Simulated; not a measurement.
# Ca4Bi2O: a trial structure relaxed, part 3 of 4

Aim: relax Ca4Bi2O from this start, K2PdBr4 type (P4/mmm, No. 123), and see where it ends.

DFT PBE, scalar-relativistic, plane waves, PAW. Earlier steps stand in the parts before.

## 4. Relaxing cell and atoms

input.yaml reads:

```yaml
crystal:
  lattice:
    - [7.234473462, 0.0, 0.0]
    - [0.0, 7.234473462, 0.0]
    - [0.0, 0.0, 4.2398566427]
  atoms:
    - { symbol: Ca, position: [0.2204732736, 0.2204732736, 0.0] }
    - { symbol: Ca, position: [0.7795267264, 0.2204732736, 0.0] }
    - { symbol: Ca, position: [0.7795267264, 0.7795267264, 0.0] }
    - { symbol: Ca, position: [0.2204732736, 0.7795267264, 0.0] }
    - { symbol: Bi, position: [0.5, 0.0, 0.5] }
    - { symbol: Bi, position: [0.0, 0.5, 0.5] }
    - { symbol: O, position: [0.0, 0.0, 0.0] }
basis:
  ecutwfc: 420
kpoints:
  mp_grid: { grid: [6, 6, 10] }
hamiltonian:
  xc: pbe
scf:
  occupations: { method: gaussian, width: 0.1 }
output:
  forces: true
  stress: true
  eigenvalues: true
  write_density: true
  write_potential: true
  elf: true
  volumetric_format: npy
relax:
  adjacent_minimum: "off"
  f_tol: 0.01
  max_steps: 80
  cell: { stress_tol: 0.05 }
```

The run is started by

```
dft run input.yaml --threads 1 --pin off --max-ram 2560MiB --backend cpu --events-out ev --progress --plain --runs-dir out
```

What it wrote:

```text
Warning: RAYON_NUM_THREADS=1 ignored (pool sized by the plan → 1); use --threads N
Engine: dft, x86_64-unknown-linux-gnu
Pseudopotentials: kind: paw
Pseudopotential: Ca, paw, valence charge 10, recommended cutoff 420 eV (normal), Ca.paw
Pseudopotential: Bi, paw, valence charge 15, recommended cutoff 420 eV (normal), Bi.paw
Pseudopotential: O, paw, valence charge 6, recommended cutoff 420 eV (normal), O.paw
Functional definition: PBE
  parameter kappa = 0.804
  parameter beta = 0.06672455060314922
  exchange = pbe_x(kappa = kappa, mu = beta*pi^2/3)
  correlation = pbe_c(beta = beta)
Crystal: 7 atoms, lattice volume = 221.904 Å³
Basis set: ecut = 420 eV, 4295 PW (Γ), exchange–correlation on 100×100×60 points (8 copies of the dense FFT grid, shifted against one another)
Bands: 46, of which v1, the nominal top of the filled ones, is band 38 counted from 1 (37 counted from 0)
Symmetry: 16 space group operations
Space group: P4/mmm (ITA 123), of the structure as read, at distance tolerance 6.1e-5 Å
k-points: 60 of 360
Non-local potential: Ca, projectors of the file, l = 0: 3, l = 1: 2, l = 2: 2
Non-local potential: Bi, projectors of the file, l = 0: 2, l = 1: 2, l = 2: 2, l = 3: 2
Non-local potential: O, projectors of the file, l = 0: 2, l = 1: 2, l = 2: 1
PAW form: soft (Blöchl's): semilocal exchange-correlation on the pseudo side does not see the compensation charge
PAW one-centre angular grid: Ca, 110 points (default); XC on 64 Gauss nodes
PAW one-centre angular grid: Bi, 590 points (default); XC on 64 Gauss nodes
PAW one-centre angular grid: O, 110 points (default); XC on 64 Gauss nodes
Initial density: superposition of atomic densities (neutral atoms: chi_scale 0, normalization atom), corrected by the library's trained network
Initial wavefunctions: pseudopotential atomic-orbital guess
Functional: x = pbe(κ = 0.804, μ = 0.2195149727645171), c = pbe(β = 0.06672455060314922)
SCF iter   1: F=—  HF=-32634.720328 eV  |F-HF|=—  |Δ(HF+E_count)|=         —  Δρ=1.89e-3  dr2=1.06e-2  ethr=1.77e-3  ⟨swp⟩=11.2  Hψ=13566  notcnv=0
preconditioner: auto → LDOS  [metal: Δε(μ)=0.031 eV  Ē_g=5.811 eV  σ=0.100 eV  W_gap=0.17  n_scr=38 (ndim 8)  ℏωp=11.7 eV  f_vac=0.083  D(μ)=0.94/eV (n_scr^D=4)  β→1.0]
SCF iter   2: F=—  HF=-32634.725206 eV  |F-HF|=—  |Δ(HF+E_count)|=   4.88e-3  Δρ=1.99e-3  dr2=8.98e-3  ethr=1.40e-5  ⟨swp⟩=3.3  Hψ=6545  notcnv=0  defer=1
SCF iter   3: F=—  HF=-32634.725672 eV  |F-HF|=—  |Δ(HF+E_count)|=   4.66e-4  Δρ=2.34e-3  dr2=1.25e-2  ethr=1.18e-5  ⟨swp⟩=3.0  Hψ=3460  notcnv=0  defer=1
SCF iter   4: F=—  HF=-32634.723426 eV  |F-HF|=—  |Δ(HF+E_count)|=   2.25e-3  Δρ=8.16e-4  dr2=1.47e-3  ethr=1.18e-5  ⟨swp⟩=2.0  Hψ=3183  notcnv=0  defer=1
SCF iter   5: F=—  HF=-32634.723126 eV  |F-HF|=—  |Δ(HF+E_count)|=   3.01e-4  Δρ=2.10e-4  dr2=1.10e-4  ethr=1.94e-6  ⟨swp⟩=2.0  Hψ=3394  notcnv=0  defer=1
SCF iter   6: F=—  HF=-32634.723119 eV  |F-HF|=—  |Δ(HF+E_count)|=   7.28e-6  Δρ=3.66e-5  dr2=2.56e-6  ethr=1.44e-7  ⟨swp⟩=2.0  Hψ=3407  notcnv=0  defer=1
SCF iter   7: F=—  HF=-32634.722580 eV  |F-HF|=—  |Δ(HF+E_count)|=   5.38e-4  Δρ=5.58e-6  dr2=8.65e-8  ethr=1.32e-10  ⟨swp⟩=15.1  Hψ=23426  notcnv=0
SCF iter   8: F=-32634.722580 eV  HF=-32634.722580 eV  |F-HF|=1.49e-9  |Δ(HF+E_count)|=   2.52e-8  Δρ=1.62e-6  dr2=8.65e-9  ethr=1.14e-10  ⟨swp⟩=7.0  Hψ=17784  notcnv=0
SCF 1 converged in 8 iterations: F = -32634.722580 eV  dr2 = 8.65e-9
relax step   1: F+E_penalty+E_count = -32634.72258049 eV  Δ(F+E_penalty+E_count) = +0.000e0 eV  max|allowed force component| = 1.029e-2 eV/Å  Δτ_max = 0.0000 Å  P = +0.170 GPa  Ω = 221.904 Å³  (8 SCF iters, dr2 threshold 1.00e-7 eV, accepted)
Crystal: 7 atoms, lattice volume = 223.844 Å³
Basis set: ecut = 420 eV, 4335 PW (Γ), exchange–correlation on 100×100×60 points (8 copies of the dense FFT grid, shifted against one another)
Initial density: handed on by an earlier stage of this run
Initial wavefunctions: those handed on with the density
iter 1 solved again at ethr=4.62e-6 eV; its pass at ethr=3.10e-3 eV (dr2=3.51e-3 eV) is discarded
SCF iter   1: F=—  HF=-32634.723271 eV  |F-HF|=—  |Δ(HF+E_count)|=         —  Δρ=1.08e-3  dr2=3.53e-3  ethr=4.62e-6  ⟨swp⟩=2.3  Hψ=13958  notcnv=0
preconditioner: auto → LDOS  [metal: Δε(μ)=0.047 eV  Ē_g=5.823 eV  σ=0.100 eV  W_gap=0.25  n_scr=46 (ndim 8)  ℏωp=11.6 eV  f_vac=0.088  D(μ)=0.96/eV (n_scr^D=4)  β→1.0]
SCF iter   2: F=—  HF=-32634.727103 eV  |F-HF|=—  |Δ(HF+E_count)|=   3.83e-3  Δρ=2.75e-3  dr2=2.10e-2  ethr=4.62e-6  ⟨swp⟩=3.0  Hψ=4964  notcnv=0  recentre
SCF iter   3: F=—  HF=-32634.722708 eV  |F-HF|=—  |Δ(HF+E_count)|=   4.39e-3  Δρ=6.37e-4  dr2=9.85e-4  ethr=4.62e-6  ⟨swp⟩=3.0  Hψ=4973  notcnv=0
SCF iter   4: F=—  HF=-32634.722557 eV  |F-HF|=—  |Δ(HF+E_count)|=   1.52e-4  Δρ=1.13e-4  dr2=4.01e-5  ethr=1.30e-6  ⟨swp⟩=2.0  Hψ=3729  notcnv=0
SCF iter   5: F=—  HF=-32634.722021 eV  |F-HF|=—  |Δ(HF+E_count)|=   5.35e-4  Δρ=2.27e-5  dr2=4.75e-6  ethr=5.27e-8  ⟨swp⟩=2.0  Hψ=3098  notcnv=0
SCF iter   6: F=—  HF=-32634.722022 eV  |F-HF|=—  |Δ(HF+E_count)|=   1.09e-6  Δρ=8.35e-6  dr2=3.52e-7  ethr=6.25e-9  ⟨swp⟩=2.0  Hψ=4668  notcnv=0
SCF iter   7: F=-32634.722023 eV  HF=-32634.722023 eV  |F-HF|=5.03e-9  |Δ(HF+E_count)|=   1.89e-7  Δρ=3.29e-6  dr2=4.44e-8  ethr=1.44e-10  ⟨swp⟩=14.6  Hψ=20880  notcnv=0
SCF 2 converged in 7 iterations: F = -32634.722023 eV  dr2 = 4.44e-8
relax step   2: F+E_penalty+E_count = -32634.72202262 eV  Δ(F+E_penalty+E_count) = +5.579e-4 eV  max|allowed force component| = 3.540e-2 eV/Å  Δτ_max = 0.0115 Å  P = -0.023 GPa  Ω = 223.844 Å³  energy of the carried Pulay correction = -7.773e-4 eV  (7 SCF iters, dr2 threshold 1.09e-7 eV, accepted)
Crystal: 7 atoms, lattice volume = 223.142 Å³
Basis set: ecut = 420 eV, 4327 PW (Γ), exchange–correlation on 100×100×60 points (8 copies of the dense FFT grid, shifted against one another)
iter 1 solved again at ethr=9.15e-7 eV; its pass at ethr=3.10e-3 eV (dr2=6.95e-4 eV) is discarded
SCF iter   1: F=—  HF=-32634.723777 eV  |F-HF|=—  |Δ(HF+E_count)|=         —  Δρ=5.47e-4  dr2=8.51e-4  ethr=9.15e-7  ⟨swp⟩=3.0  Hψ=14150  notcnv=0
preconditioner: auto → LDOS  [metal: Δε(μ)=0.053 eV  Ē_g=5.798 eV  σ=0.100 eV  W_gap=0.28  n_scr=46 (ndim 8)  ℏωp=11.7 eV  f_vac=0.083  D(μ)=0.97/eV (n_scr^D=4)  β→1.0]
SCF iter   2: F=—  HF=-32634.724705 eV  |F-HF|=—  |Δ(HF+E_count)|=   9.29e-4  Δρ=1.35e-3  dr2=5.01e-3  ethr=9.15e-7  ⟨swp⟩=3.0  Hψ=4972  notcnv=0  recentre
SCF iter   3: F=—  HF=-32634.723642 eV  |F-HF|=—  |Δ(HF+E_count)|=   1.06e-3  Δρ=3.11e-4  dr2=2.24e-4  ethr=9.15e-7  ⟨swp⟩=3.0  Hψ=4954  notcnv=0
SCF iter   4: F=—  HF=-32634.723605 eV  |F-HF|=—  |Δ(HF+E_count)|=   3.68e-5  Δρ=5.50e-5  dr2=7.98e-6  ethr=2.95e-7  ⟨swp⟩=2.0  Hψ=3358  notcnv=0
SCF iter   5: F=—  HF=-32634.723055 eV  |F-HF|=—  |Δ(HF+E_count)|=   5.49e-4  Δρ=9.47e-6  dr2=8.57e-7  ethr=1.05e-8  ⟨swp⟩=2.0  Hψ=3286  notcnv=0
SCF iter   6: F=—  HF=-32634.723056 eV  |F-HF|=—  |Δ(HF+E_count)|=   2.58e-7  Δρ=4.07e-6  dr2=8.65e-8  ethr=1.13e-9  ⟨swp⟩=2.0  Hψ=4723  notcnv=0
SCF iter   7: F=-32634.723056 eV  HF=-32634.723056 eV  |F-HF|=1.73e-9  |Δ(HF+E_count)|=   3.68e-8  Δρ=1.45e-6  dr2=7.88e-9  ethr=1.03e-10  ⟨swp⟩=10.9  Hψ=17953  notcnv=0
SCF 3 converged in 7 iterations: F = -32634.723056 eV  dr2 = 7.88e-9
relax step   3: F+E_penalty+E_count = -32634.72305579 eV  Δ(F+E_penalty+E_count) = -1.033e-3 eV  max|allowed force component| = 6.340e-3 eV/Å  Δτ_max = 0.0060 Å  P = +0.024 GPa  Ω = 223.142 Å³  energy of the carried Pulay correction = -4.967e-4 eV  (7 SCF iters, dr2 threshold 7.83e-8 eV, accepted)
Initial wavefunctions: pseudopotential atomic-orbital guess (no wavefunctions were taken with the density)
iter 1 solved again at ethr=6.89e-7 eV; its pass at ethr=3.10e-3 eV (dr2=5.23e-4 eV) is discarded
SCF iter   1: F=—  HF=-32634.724012 eV  |F-HF|=—  |Δ(HF+E_count)|=         —  Δρ=4.38e-5  dr2=2.04e-7  ethr=6.89e-7  ⟨swp⟩=3.2  Hψ=20046  notcnv=0
eigensolver tolerance schedule: the retry pair's looser diagonalisation over-reported the residual by 2566.21 of it (diagonalisation noise at 1.33 of the residual, at the tolerance the schedule requests for it); recorded, not acted on — ethr = c·dr2/N_el stays at c = 1.0e-1
preconditioner: auto → LDOS  [metal: Δε(μ)=0.054 eV  Ē_g=5.806 eV  σ=0.100 eV  W_gap=0.29  n_scr=46 (ndim 8)  ℏωp=11.7 eV  f_vac=0.084  D(μ)=0.97/eV (n_scr^D=4)  β→1.0]
SCF iter   2: F=—  HF=-32634.723568 eV  |F-HF|=—  |Δ(HF+E_count)|=   4.43e-4  Δρ=1.67e-5  dr2=6.12e-7  ethr=2.68e-10  ⟨swp⟩=3.4  Hψ=7135  notcnv=0
SCF iter   3: F=—  HF=-32634.723568 eV  |F-HF|=—  |Δ(HF+E_count)|=   7.89e-9  Δρ=1.55e-5  dr2=5.86e-7  ethr=2.68e-10  ⟨swp⟩=3.0  Hψ=5007  notcnv=0
SCF iter   4: F=—  HF=-32634.723568 eV  |F-HF|=—  |Δ(HF+E_count)|=   1.05e-7  Δρ=6.17e-6  dr2=9.30e-8  ethr=2.68e-10  ⟨swp⟩=2.0  Hψ=3332  notcnv=0
SCF iter   5: F=—  HF=-32634.723568 eV  |F-HF|=—  |Δ(HF+E_count)|=   1.33e-8  Δρ=1.39e-6  dr2=4.50e-9  ethr=1.22e-10  ⟨swp⟩=2.0  Hψ=3300  notcnv=0
SCF iter   6: F=—  HF=-32634.723568 eV  |F-HF|=—  |Δ(HF+E_count)|=  8.00e-10  Δρ=1.78e-7  dr2=7.92e-11  ethr=5.93e-12  ⟨swp⟩=2.0  Hψ=3356  notcnv=0
SCF iter   7: F=-32634.723568 eV  HF=-32634.723568 eV  |F-HF|=7.28e-12  |Δ(HF+E_count)|=  7.28e-12  Δρ=2.70e-8  dr2=2.33e-12  ethr=1.00e-12  ⟨swp⟩=9.1  Hψ=14263  notcnv=0
SCF 4 converged in 7 iterations: F = -32634.723568 eV  dr2 = 2.33e-12
relax step   4: F+E_penalty+E_count = -32634.72356815 eV  Δ(F+E_penalty+E_count) = -5.124e-4 eV  max|allowed force component| = 6.355e-3 eV/Å  Δτ_max = 0.0000 Å  P = +0.027 GPa  Ω = 223.142 Å³  stress off target by 3.42e-2 GPa  SCF on the basis re-selected at this cell (its energy is not comparable with the rows above)  (7 SCF iters)
basis re-selected at this cell: Δ(F+E_penalty+E_count) = -5.124e-4 eV, ΔP = +0.003 GPa vs the last step (what re-selecting the basis moved, of the pressure what is left beyond the Pulay correction that the steps carried, after the strain that the cell walked since its last selection, with what the two solves' SCF thresholds leave and, on support functions, any second-order correction that the steps lacked; it is no measure of the basis error at this ecutwfc). This SCF's stress stands 3.42e-2 GPa from its target on what of the cell is left free (relax.cell.stress_tol is 5.00e-2 GPa) and its largest allowed force component is 6.36e-3 eV/Å (relax.f_tol is 1.00e-2 eV/Å): within both
SCF converged after 7 iterations
Free energy (F): -32634.723568 eV
Harris-Foulkes:  -32634.723568 eV  (|F-HF|=7.28e-12)
Internal energy: -32634.718722 eV  (E = F + TS)
E sigma→0 (E₀):  -32634.721145 eV
Entropy (-TS):   -0.004846 eV (-0.692 meV/atom)
Fermi energy:    7.037342 eV
--- Per-component energies (eV) ---
  E_band       = -893.527941
  E_kinetic    = 1896.653139
  E_local      = -7659.388808  (includes V_loc(G=0)·N_el)
  E_nonlocal   = 1416.915399
  E_hartree    = 2693.872633
  E_xc         = -925.579998
  E_vxc        = -1068.401807  (∫ρ·V_xc dr)
  E_paw        = -24919.168393  (= ΣΔE_a)
  E_vpaw       = -867.052657  (= ΣTr[D̂ρ^β])
  E_aug_tail   = 0.001495  (compensation charges beyond the density's cutoff)
  E_ewald      = -5138.024189
  E_smearing   = -0.004846  (= −TS)
  E_closure    = 0.000000  (closes the sum)
  Σ components = -32634.723568   (vs F -32634.723568, Δ=0.00e0)
--- Forces (eV/Å), atoms counted from 1 ---
  atom   1  Ca     0.00635529     0.00635529     0.00000000
  atom   2  Ca    -0.00635529     0.00635529    -0.00000000
  atom   3  Ca    -0.00635529    -0.00635529    -0.00000000
  atom   4  Ca     0.00635529    -0.00635529     0.00000000
  atom   5  Bi     0.00000000    -0.00000000     0.00000000
  atom   6  Bi     0.00000000     0.00000000     0.00000000
  atom   7  O      0.00000000     0.00000000     0.00000000
  max |Σ_I F_I| component: 2.60e-18 eV/Å
--- Stress (GPa, compression-positive) ---
        0.034205       0.000000       0.000000
        0.000000       0.034205       0.000000
        0.000000       0.000000       0.013469
  P = ⅓ Tr σ = 0.0273 GPa (0.273 kbar)
--- Band table (eV; the first three rows and the last of 60) ---
  k-point 0: bands = ["-34.4427", "-34.4102", "-34.4102", "-34.3801", "-15.8969", "-15.6462", "-15.6012", "-15.6012", "-15.4363", "-15.4308", "-15.4308", "-15.3719", "-15.3494", "-15.3494", "-15.3476", "-15.2961", "-14.8100", "-14.8100", "-14.8026", "-14.7997", "-14.7925", "-14.7769", "-14.7761", "-14.7761", "-14.7753", "-14.7690", "-10.3455", "-3.4579", "-3.0843", "2.8959", "2.8959", "3.9485", "4.4602", "4.4602", "5.9167", "5.9167", "6.4033", "6.5149", "7.4133", "7.7192", "8.3726", "8.5189", "8.6219", "9.1966", "9.1966", "9.6502"]
  k-point 1: bands = ["-34.4425", "-34.4101", "-34.4101", "-34.3800", "-15.8962", "-15.6443", "-15.6033", "-15.6033", "-15.4406", "-15.4314", "-15.4314", "-15.3782", "-15.3512", "-15.3512", "-15.3450", "-15.2957", "-14.8061", "-14.8061", "-14.8007", "-14.7960", "-14.7916", "-14.7790", "-14.7790", "-14.7764", "-14.7749", "-14.7716", "-10.3443", "-3.4094", "-3.0660", "2.9188", "2.9188", "3.8931", "4.5242", "4.5242", "5.8880", "5.8880", "6.1617", "6.2575", "6.7451", "8.0765", "8.4106", "8.6361", "9.2008", "9.2008", "9.4052", "9.6863"]
  k-point 2: bands = ["-34.4421", "-34.4097", "-34.4097", "-34.3796", "-15.8943", "-15.6393", "-15.6087", "-15.6087", "-15.4518", "-15.4328", "-15.4328", "-15.3945", "-15.3557", "-15.3557", "-15.3379", "-15.2948", "-14.7990", "-14.7990", "-14.7963", "-14.7896", "-14.7867", "-14.7836", "-14.7836", "-14.7788", "-14.7747", "-14.7733", "-10.3410", "-3.2757", "-3.0162", "2.9753", "2.9753", "3.7573", "4.7140", "4.7140", "5.1552", "5.6167", "5.8152", "5.8152", "6.8845", "8.4876", "8.4894", "8.9765", "9.1463", "9.1463", "9.7882", "9.7882"]
  k-point 59: bands = ["-34.4381", "-34.4088", "-34.4088", "-34.3815", "-15.8658", "-15.6389", "-15.5756", "-15.5756", "-15.4667", "-15.4555", "-15.4555", "-15.4083", "-15.3871", "-15.3736", "-15.3736", "-15.3271", "-14.8126", "-14.8109", "-14.7889", "-14.7889", "-14.7820", "-14.7820", "-14.7723", "-14.7656", "-14.7656", "-14.7565", "-10.3269", "-2.8650", "-2.8650", "3.0585", "3.0585", "3.2636", "4.0032", "4.0032", "5.0337", "5.5661", "5.7630", "6.2590", "7.2749", "8.3863", "9.1565", "9.2100", "9.2100", "9.4075", "9.5684", "9.5684"]
--- Relaxed structure (3 steps of the walk, 3 accepted, 1 SCFs on fresh bases) ---
  F+E_penalty+E_count = -32634.72356815 eV   max|allowed force component| = 6.355e-3 eV/Å   (the final SCF, on the basis selected at the relaxed cell)
  cell:  # Å, volume = 223.1415 Å³
    - [7.254046989266997, -1.1507007824659334e-34, 0.0]
    - [-1.1507007824659334e-34, 7.254046989266997, 0.0]
    - [0.0, 0.0, 4.240524973204804]
  atoms:
    - { symbol: Ca, position: [0.21993641848785336, 0.21993641848785336, 0.0] }
    - { symbol: Ca, position: [0.7800635815121465, 0.21993641848785336, 0.0] }
    - { symbol: Ca, position: [0.7800635815121465, 0.7800635815121465, 0.0] }
    - { symbol: Ca, position: [0.21993641848785336, 0.7800635815121465, 0.0] }
    - { symbol: Bi, position: [0.5, -3.4255103806372656e-20, 0.5000000000000001] }
    - { symbol: Bi, position: [-3.4255103806372656e-20, 0.5, 0.5000000000000001] }
    - { symbol: O, position: [-3.4255103806372614e-20, -3.4255103806372656e-20, 0.0] }
```

It took 1.8 min on 1 thread of Oxide Virtual Turin-like (Zen 5), shared host; peak memory 0.77 GiB.

The steps of the relaxation:

```
step  energy from step 1 (eV/cell)  largest force component (eV/Å)  pressure (GPa)  volume (Å³)
   1                        0.0000                          0.0103            0.17       221.90
   2                        0.0006                          0.0354           -0.02       223.84
   3                       -0.0005                          0.0063            0.02       223.14
   4                       -0.0010                          0.0064            0.03       223.14
```

Step 1 is the start. Step 4 repeats the geometry before it on a plane-wave basis chosen anew for that cell, so its energy need not be comparable with the rows above.

|  | before | after | change |
| --- | --- | --- | --- |
| a (Å) | 7.234 | 7.254 | +0.3 % |
| b (Å) | 7.234 | 7.254 | +0.3 % |
| c (Å) | 4.240 | 4.241 | 0.0 % |
| volume (Å³/atom) | 31.70 | 31.88 | +0.6 % |
| shortest distance (Å) | 2.256 | 2.256 | 0.0 % |
| space group (0.01 Å) | P4/mmm | P4/mmm | same |

The run keeps the 16 symmetry operations of the start, so it could not have lowered the symmetry.

Density in a lattice plane of the grid's cell (edges 7.25 and 7.25 Å, at 0.000 of the third edge), which holds Ca and O.

Values in e/Å³, 12 rows by 12 columns:
```
1.97 0.68 0.32 0.33 0.10 0.07 0.07 0.07 0.10 0.33 0.32 0.68
0.18 0.32 3.20 4.35 0.64 0.06 0.05 0.06 0.64 4.35 3.20 0.32
0.06 0.33 4.35 5.62 0.91 0.05 0.03 0.05 0.91 5.62 4.35 0.33
0.06 0.10 0.64 0.91 0.16 0.02 0.02 0.02 0.16 0.91 0.64 0.10
0.08 0.07 0.06 0.05 0.02 0.01 0.01 0.01 0.02 0.05 0.06 0.07
0.08 0.07 0.05 0.03 0.02 0.01 0.01 0.01 0.02 0.03 0.05 0.07
0.08 0.07 0.06 0.05 0.02 0.01 0.01 0.01 0.02 0.05 0.06 0.07
0.06 0.10 0.64 0.91 0.16 0.02 0.02 0.02 0.16 0.91 0.64 0.10
0.06 0.33 4.35 5.62 0.91 0.05 0.03 0.05 0.91 5.62 4.35 0.33
0.18 0.32 3.20 4.35 0.64 0.06 0.05 0.06 0.64 4.35 3.20 0.32
1.97 0.68 0.32 0.33 0.10 0.07 0.07 0.07 0.10 0.33 0.32 0.68
7.61 1.97 0.18 0.06 0.06 0.08 0.08 0.08 0.06 0.06 0.18 1.97
```
Columns run along the first of these edges and rows up along the second, over one cell in 12 and 12 even steps from the bottom left corner. Atoms in the plane (fractional): Ca at (0.22, 0.22), Ca at (0.78, 0.22), Ca at (0.78, 0.78), Ca at (0.22, 0.78), O at (1.00, 1.00).

ELF in the same plane.

Ten even steps from ' ' (0.02) to '@' (0.86):
```
##@@@@++..        ..::::::::::..        ..++@@@@
@@%%++..--****==    ..::::::..    ==****--..++%%
++--..++@@@@@@@@==    ..::..    ==@@@@@@@@++..--
    ::%%@@@@@@@@##..  ......  ..##@@@@@@@@%%::  
    --@@@@@@@@@@%%::    ..    ::%%@@@@@@@@@@--  
    ..**@@@@@@@@**..          ..**@@@@@@@@**..  
..    ..--++**==..              ..==**++--..    
::....                                      ....
::::::....                              ....::::
::::::::::....                      ....::::::::
::::::....                              ....::::
::....                                      ....
..    ..--++**==..              ..==**++--..    
    ..**@@@@@@@@**..          ..**@@@@@@@@**..  
    --@@@@@@@@@@%%::    ..    ::%%@@@@@@@@@@--  
    ::%%@@@@@@@@##..  ......  ..##@@@@@@@@%%::  
++--..++@@@@@@@@==    ..::..    ==@@@@@@@@++..--
@@%%++..--****==    ..::::::..    ==****--..++%%
##@@@@++..        ..::::::::::..        ..++@@@@
::**@@%%==      ....::::::::::....      ==%%@@**
```
Columns run along the first of these edges and rows up along the second, over one cell in 24 and 20 even steps from the bottom left corner. Atoms in the plane (fractional): Ca at (0.22, 0.22), Ca at (0.78, 0.22), Ca at (0.78, 0.78), Ca at (0.22, 0.78), O at (1.00, 1.00).

Both are smooth fields of the valence electrons: close to the nuclei they are not physical.

The highest ELF values outside the cores: 0.83 in the shell around O, 0.6 Å from O; 0.64 beside Bi, off the lines to its neighbours, 1.6 Å from Bi.

(Continued in part 4 of 4.)
